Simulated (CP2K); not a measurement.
# revPBE-D3(BJ)/TZV2P-MOLOPT-PBE-GTH (core potential) run of C3H4AlF (SMILES C#[C][Al]([CH3])[F])

Aim: the energy change on altering one bond length of C3H4AlF at revPBE-D3(BJ)/TZV2P-MOLOPT-PBE-GTH (core potential), from 2 runs. 

The calculation is run with CP2K 2026.2.

## Step 1: The molecule

C3H4AlF: 9 atoms, total charge 0, spin state singlet. SMILES: `C#[C][Al]([CH3])[F]`. The coordinates come from a PBE0-D4/def2-TZVP relaxation.

Bond lengths: C1–C2 1.210 Å, C2–Al3 1.900 Å, Al3–C4 1.931 Å, Al3–F5 1.650 Å, C1–H6 1.067 Å, C4–H7 1.094 Å, C4–H8 1.094 Å, C4–H9 1.092 Å. Some angles: C1–C2–Al3 177.8°, C2–Al3–C4 124.6°, C2–Al3–F5 116.1°, C4–Al3–F5 119.2°, C2–C1–H6 179.6°, Al3–C4–H7 110.8°, Al3–C4–H8 110.9°, Al3–C4–H9 112.0°, H7–C4–H8 106.6°, H7–C4–H9 108.1°.

## Step 2: The energy at revPBE-D3(BJ)/TZV2P-MOLOPT-PBE-GTH (core potential)

Input file run.inp:

```
&FORCE_EVAL
  METHOD Quickstep
  &DFT
    BASIS_SET_FILE_NAME BASIS_MOLOPT_UZH
    POTENTIAL_FILE_NAME POTENTIAL_UZH
    &QS
      METHOD GPW
      EPS_DEFAULT 1.0E-10
    &END QS
    &MGRID
      CUTOFF 400
      REL_CUTOFF 50
      NGRIDS 4
    &END MGRID
    &POISSON
      PERIODIC NONE
      POISSON_SOLVER MULTIPOLE
    &END POISSON
    &SCF
      SCF_GUESS ATOMIC
      EPS_SCF 1.0E-06
      MAX_SCF 80
      ADDED_MOS 10
      &DIAGONALIZATION
        ALGORITHM STANDARD
      &END DIAGONALIZATION
      &MIXING
        METHOD BROYDEN_MIXING
        ALPHA 0.3
        NBUFFER 8
      &END MIXING
    &END SCF
    &XC
      &XC_FUNCTIONAL
        &PBE
          PARAMETRIZATION REVPBE
        &END PBE
      &END XC_FUNCTIONAL
      &VDW_POTENTIAL
        POTENTIAL_TYPE PAIR_POTENTIAL
        &PAIR_POTENTIAL
          TYPE DFTD3(BJ)
          PARAMETER_FILE_NAME dftd3.dat
          REFERENCE_FUNCTIONAL revPBE
          R_CUTOFF 15
        &END PAIR_POTENTIAL
      &END VDW_POTENTIAL
    &END XC
    &PRINT
      &MOMENTS
        PERIODIC F
        REFERENCE COM
        MAX_MOMENT 1
      &END MOMENTS
      &MO ON
        ENERGIES T
        OCCUPATION_NUMBERS T
        NDIGITS 6
        &EACH
          QS_SCF 0
        &END EACH
        ADD_LAST NUMERIC
      &END MO
      &HIRSHFELD OFF
      &END HIRSHFELD
    &END PRINT
  &END DFT
  &SUBSYS
    &CELL
      ABC 9.4 13.2 10.2
      PERIODIC NONE
    &END CELL
    &COORD
      UNIT bohr
      C      0.4059132     5.2343524     0.6504437
      C      0.5773113     3.0827102    -0.1039349
      Al     0.7683626    -0.3369382    -1.1841024
      C     -0.8284559    -3.1411028     0.5179739
      F      2.4305657    -0.8698409    -3.7669801
      H      0.2630499     7.1359838     1.3046669
      H     -2.1913264    -4.0759503    -0.7248989
      H      0.5648391    -4.5727593     1.0501208
      H     -1.8228298    -2.5437603     2.2247746
    &END COORD
    &TOPOLOGY
      &CENTER_COORDINATES
      &END CENTER_COORDINATES
    &END TOPOLOGY
    &KIND C
      BASIS_SET TZV2P-MOLOPT-PBE-GTH-q4
      POTENTIAL GTH-PBE-q4
    &END KIND
    &KIND Al
      BASIS_SET TZV2P-MOLOPT-PBE-GTH-q3
      POTENTIAL GTH-PBE-q3
    &END KIND
    &KIND F
      BASIS_SET TZV2P-MOLOPT-PBE-GTH-q7
      POTENTIAL GTH-PBE-q7
    &END KIND
    &KIND H
      BASIS_SET TZV2P-MOLOPT-PBE-GTH-q1
      POTENTIAL GTH-PBE-q1
    &END KIND
  &END SUBSYS
&END FORCE_EVAL

&GLOBAL
  PROJECT_NAME run
  RUN_TYPE ENERGY
  PRINT_LEVEL MEDIUM
&END GLOBAL
```

The run is started by

```console
$ OMP_NUM_THREADS=1 cp2k.psmp -i run.inp > run.out 2>&1
```

Log:

```text
CP2K| version string:                                       CP2K version 2026.2
[...]
 GLOBAL| Method name                                                        CP2K
[...]
 GLOBAL| Run type                                                         ENERGY
[...]
 DFT| Spin restricted Kohn-Sham (RKS) calculation                            RKS
 DFT| Multiplicity                                                             1
[...]
 DFT| Charge                                                                   0
[...]
 FUNCTIONAL| PBE:
[...]
 QS| Method:                                                                 GPW
[...]
 QS| Density cutoff [a.u.]:                                                200.0
[...]
 QS| Relative density cutoff [a.u.]:                                        25.0
[...]
                             - Atoms:                                          9
[...]
                             - Spherical basis functions:                    201
[...]
 Number of electrons:                                                         26
[...]
     1 NoMix/Diag. 0.30E+00    1.9     1.75257055       -45.0949227500 -4.51E+01
[...]
    25 Broy./Diag. 0.30E+00    2.1     0.00000075       -45.8215633612  1.22E-06
  *** SCF run converged in    25 steps ***
[...]
  Overlap energy of the core charge distribution:               0.00001401883026
  Self energy of the core charge distribution:               -115.61541591680756
  Core Hamiltonian energy:                                     33.77723195641764
  Hartree energy:                                              48.16083772282360
  Exchange-correlation energy:                                -12.13081782435961
  Dispersion energy:                                           -0.01341331808032
  Total energy:                                               -45.82156336117597
[...]
                     Mulliken Population Analysis
 #  Atom  Element  Kind  Atomic population                           Net charge
       1     C        1          4.175487                             -0.175487
       2     C        1          4.118589                             -0.118589
       3     Al       2          2.133753                              0.866247
       4     C        1          4.132542                             -0.132542
       5     F        3          7.489462                             -0.489462
       6     H        4          0.942716                              0.057284
       7     H        4          1.005292                             -0.005292
       8     H        4          1.004078                             -0.004078
       9     H        4          0.998081                              0.001919
 # Total charge                             26.000000                 -0.000000
[...]
  Dipole moment [Debye]
    X= -0.1089882E+01 Y=  0.1435785E+00 Z=  0.1634596E+01  Total=      1.9698633
 ENERGY| Total FORCE_EVAL ( QS ) energy [hartree]            -45.821563361175969
[...]
```

It took 58 s on 1 thread of INTEL XEON PLATINUM 8581C at 2.10GHz (Emerald Rapids), shared host; peak memory 1.8 GiB.

## Step 3: The distorted shape

Input file molecule.xyz:

```xyz
9

C     -0.375022     3.375962     0.118927
C     -0.284322     2.237362    -0.280273
Al    -0.183222     0.427762    -0.851873
C     -1.028222    -1.056138     0.048827
F      0.696378     0.145762    -2.218673
H     -0.450622     4.382262     0.465127
H     -1.749422    -1.550838    -0.608873
H      0.298900    -2.419800     0.555700
H     -1.554422    -0.740038     0.952027
```

Input file gas.inp:

```
&GLOBAL
  PROJECT gas
  RUN_TYPE ENERGY
  PRINT_LEVEL MEDIUM
&END GLOBAL

&FORCE_EVAL
  METHOD QUICKSTEP
  &DFT
    BASIS_SET_FILE_NAME BASIS_MOLOPT_UZH
    POTENTIAL_FILE_NAME POTENTIAL_UZH
    CHARGE 0
    MULTIPLICITY 1
    &QS
      METHOD GPW
      EPS_DEFAULT 1.0E-10
    &END QS
    &MGRID
      CUTOFF 400
      REL_CUTOFF 50
      NGRIDS 4
    &END MGRID
    &POISSON
      PERIODIC NONE
      POISSON_SOLVER MULTIPOLE
    &END POISSON
    &SCF
      SCF_GUESS ATOMIC
      EPS_SCF 1.0E-06
      MAX_SCF 80
      ADDED_MOS 5
      &DIAGONALIZATION
        ALGORITHM STANDARD
      &END DIAGONALIZATION
      &MIXING
        METHOD BROYDEN_MIXING
        ALPHA 0.3
        NBUFFER 8
      &END MIXING
    &END SCF
    &XC
      &XC_FUNCTIONAL
        &PBE
          PARAMETRIZATION REVPBE
        &END PBE
      &END XC_FUNCTIONAL
      &VDW_POTENTIAL
        POTENTIAL_TYPE PAIR_POTENTIAL
        &PAIR_POTENTIAL
          TYPE DFTD3(BJ)
          PARAMETER_FILE_NAME dftd3.dat
          REFERENCE_FUNCTIONAL revPBE
          R_CUTOFF 15
        &END PAIR_POTENTIAL
      &END VDW_POTENTIAL
    &END XC
    &PRINT
      &MOMENTS
        PERIODIC F
        REFERENCE COM
        MAX_MOMENT 1
      &END MOMENTS
      &MO ON
        ENERGIES T
        OCCUPATION_NUMBERS T
        NDIGITS 6
        &EACH
          QS_SCF 0
        &END EACH
        ADD_LAST NUMERIC
      &END MO
      &HIRSHFELD OFF
      &END HIRSHFELD
    &END PRINT
  &END DFT
  &SUBSYS
    &CELL
      ABC [angstrom] 9.4 13.8 10.2
      PERIODIC NONE
    &END CELL
    &TOPOLOGY
      COORD_FILE_NAME molecule.xyz
      COORD_FILE_FORMAT XYZ
      &CENTER_COORDINATES
      &END CENTER_COORDINATES
    &END TOPOLOGY
    &KIND C
      BASIS_SET TZV2P-MOLOPT-PBE-GTH-q4
      POTENTIAL GTH-PBE-q4
    &END KIND
    &KIND Al
      BASIS_SET TZV2P-MOLOPT-PBE-GTH-q3
      POTENTIAL GTH-PBE-q3
    &END KIND
    &KIND F
      BASIS_SET TZV2P-MOLOPT-PBE-GTH-q7
      POTENTIAL GTH-PBE-q7
    &END KIND
    &KIND H
      BASIS_SET TZV2P-MOLOPT-PBE-GTH-q1
      POTENTIAL GTH-PBE-q1
    &END KIND
  &END SUBSYS
&END FORCE_EVAL
```

The run is started by

```console
$ OMP_NUM_THREADS=1 cp2k.psmp -i gas.inp > gas.out 2>&1
```

Log (excerpt; [...] marks lines left out):

```text
CP2K| version string:                                       CP2K version 2026.2
[...]
 GLOBAL| Method name                                                        CP2K
[...]
 GLOBAL| Run type                                                         ENERGY
[...]
 DFT| Spin restricted Kohn-Sham (RKS) calculation                            RKS
 DFT| Multiplicity                                                             1
[...]
 DFT| Charge                                                                   0
[...]
 FUNCTIONAL| PBE:
[...]
 QS| Method:                                                                 GPW
[...]
 QS| Density cutoff [a.u.]:                                                200.0
[...]
 QS| Relative density cutoff [a.u.]:                                        25.0
[...]
                             - Atoms:                                          9
[...]
                             - Spherical basis functions:                    201
[...]
 Number of electrons:                                                         26
[...]
     1 NoMix/Diag. 0.30E+00    1.9     1.73684855       -44.9898164639 -4.50E+01
[...]
    26 Broy./Diag. 0.30E+00    2.4     0.00000081       -45.7046813886 -7.47E-09
  *** SCF run converged in    26 steps ***
[...]
  Overlap energy of the core charge distribution:               0.00001373023509
  Self energy of the core charge distribution:               -115.61541591680756
  Core Hamiltonian energy:                                     33.42502702458611
  Hartree energy:                                              48.46639459002562
  Exchange-correlation energy:                                -11.96629254920193
  Dispersion energy:                                           -0.01440826747762
  Total energy:                                               -45.70468138864030
[...]
                     Mulliken Population Analysis
 #  Atom  Element  Kind  Atomic population                           Net charge
       1     C        1          4.169282                             -0.169282
       2     C        1          4.121091                             -0.121091
       3     Al       2          2.156240                              0.843760
[...]
  Dipole moment [Debye]
    X= -0.1577602E+01 Y=  0.7781686E+00 Z=  0.1451391E+01  Total=      2.2805507
 ENERGY| Total FORCE_EVAL ( QS ) energy [hartree]            -45.704681388640296
[...]
```

Wall time 64 s (1 thread of INTEL XEON PLATINUM 8581C at 2.10GHz (Emerald Rapids), shared host); peak memory 2 GiB.

## Step 4: Outcome

Level: revPBE-D3(BJ)/TZV2P-MOLOPT-PBE-GTH (core potential).

| quantity | value |
| --- | --- |
| first shape: total energy | -45.82156 Eh |
| first shape: dipole moment | 1.97 D |
| first shape: HOMO energy | -7.02 eV |
| first shape: LUMO energy | -1.85 eV |
| first shape: HOMO–LUMO gap | 5.17 eV |
| first shape: dispersion energy | -35.22 kJ/mol |
| distorted shape: total energy | -45.70468 Eh |
| distorted shape: dipole moment | 2.28 D |
| distorted shape: HOMO energy | -7.06 eV |
| distorted shape: LUMO energy | -3.31 eV |
| distorted shape: HOMO–LUMO gap | 3.76 eV |
| distorted shape: dispersion energy | -37.83 kJ/mol |
| energy change with the C4–H8 bond stretched from 1.094 to 1.969 Å | 3.181 eV |

**Reading.** With the C4–H8 bond stretched from 1.094 to 1.969 Å the energy rises by 3.18 eV (73 kcal/mol). The first shape isn't relaxed at this level, so the change isn't measured from a minimum. A restricted reference can't describe the breaking bond well at this length.
